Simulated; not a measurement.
# Ionisation of Cm⁺: one atom, several choices of relativity

One table from this session's results is given with a row withheld; the runs are named, their logs left out.

Method: Kohn-Sham, PBE, spin-unpolarised, spherical densities. Code: a radial shooting solver on a logarithmic mesh, Libxc functionals.

**The atom as given**

* element: curium (Z = 96)
* charge: +1
* electrons: 95
* configuration: [Rn] 5f7 7s2
* ion: Cm²⁺, [Rn] 5f8
* choices: non-relativistic; scalar-relativistic; Dirac, 2j+1 shares; Dirac, low j first; scalar-relativistic, finite nucleus; Dirac, 2j+1 shares, finite nucleus; Dirac, c × 1.5; Dirac, c × 3; Dirac, c × 1.25

Set-up of the first run:

Settings of this run:

```text
Z 96
configuration [Rn] 5f7 7s2 6d0 7p0
relativity non-relativistic
functional pbe,pbe
spin unpolarised
nucleus point
```

Among the steps run: non-relativistic: Cm⁺.

One of the session's tables, all rows but one given; the rest of the session is left out.

It belongs to the step «non-relativistic: Cm⁺». Radial moments (bohr):

```
level     <r>  outermost maximum (interpolated)  90 % within  nodes
   5p       ?                                 ?            ?      ?
   5d  0.8048                             0.734         1.17      2
   6s   1.572                              1.44         2.23      5
   6p   1.759                              1.57         2.53      4
   5f   1.112                             0.874         1.75      1
   6d   2.554                              2.05         3.89      3
   7s   3.981                              3.59         5.67      6
   7p   4.748                              4.23         6.81      5
```

**Question.** Estimate the row for 5p.

**Answer.** <r>: 0.7320; outermost maximum (interpolated): 0.690; 90 % within: 1.04; nodes: 3. In the column «<r>» it is the lowest.

To keep in mind: Spin polarisation and multiplet splitting of open shells are left out at every level.

Run times: 18 timed runs behind this took 0.15 to 0.34 s of wall time each (median 0.25 s), on one thread (processor not recorded).
